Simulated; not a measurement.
# TiCo: relaxing cell and atoms

Computed with an electronic-structure code (DFT PBEsol, scalar-relativistic, plane waves, PAW, unless a step's input says otherwise).

## 1. The starting structure

It takes space group Pm-3m (No. 221, cubic). Conventional cell: a = 2.990 Å, b = 2.990 Å, c = 2.990 Å, α = 90.00°, β = 90.00°, γ = 90.00°. Around Co (site symmetry m-3m) lie 8 Ti at 2.59 Å. Ti (site symmetry m-3m) has 8 Co at 2.59 Å as nearest neighbours.

As a file:

```cif
data_structure
_symmetry_space_group_name_H-M 'P 1'
_symmetry_Int_Tables_number 1
_cell_length_a 2.9900
_cell_length_b 2.9900
_cell_length_c 2.9900
_cell_angle_alpha 90.000
_cell_angle_beta 90.000
_cell_angle_gamma 90.000
_cell_volume 26.73
loop_
_atom_site_label
_atom_site_type_symbol
_atom_site_fract_x
_atom_site_fract_y
_atom_site_fract_z
_atom_site_occupancy
Co1 Co 0.00000 0.00000 0.00000 1
Ti1 Ti 0.50000 0.50000 0.50000 1
```

## 2. Relaxing cell and atoms: TiCo, moments +

File input.yaml:

```yaml
crystal:
  lattice:
    - [2.99, 0.0, 0.0]
    - [0.0, 2.99, 0.0]
    - [0.0, 0.0, 2.99]
  atoms:
    - { symbol: Co, position: [0.0, 0.0, 0.0], spin: 1.0 }
    - { symbol: Ti, position: [0.5, 0.5, 0.5] }
magnetization:
  spin_polarized: true
scf:
  occupations: { method: methfessel_paxton, width: 0.1 }
output:
  forces: true
  stress: true
  eigenvalues: true
  populations: true
  write_density: true
  write_potential: true
  elf: true
  volumetric_format: npy
kpoints:
  mp_grid: { grid: [16, 16, 16] }
hamiltonian:
  xc: pbesol
relax:
  f_tol: 0.01
  adjacent_minimum: "off"
  cell: { stress_tol: 0.05 }
```

Run with:

```console
$ dft run input.yaml --threads 1 --pin off --max-ram 3072MiB --backend cpu --events-out ev --progress --plain --runs-dir out
```

Q: Estimate wall time and peak memory on 1 thread of Arm Neoverse V2, shared host.

About 48 s, with a peak of 0.44 GiB.
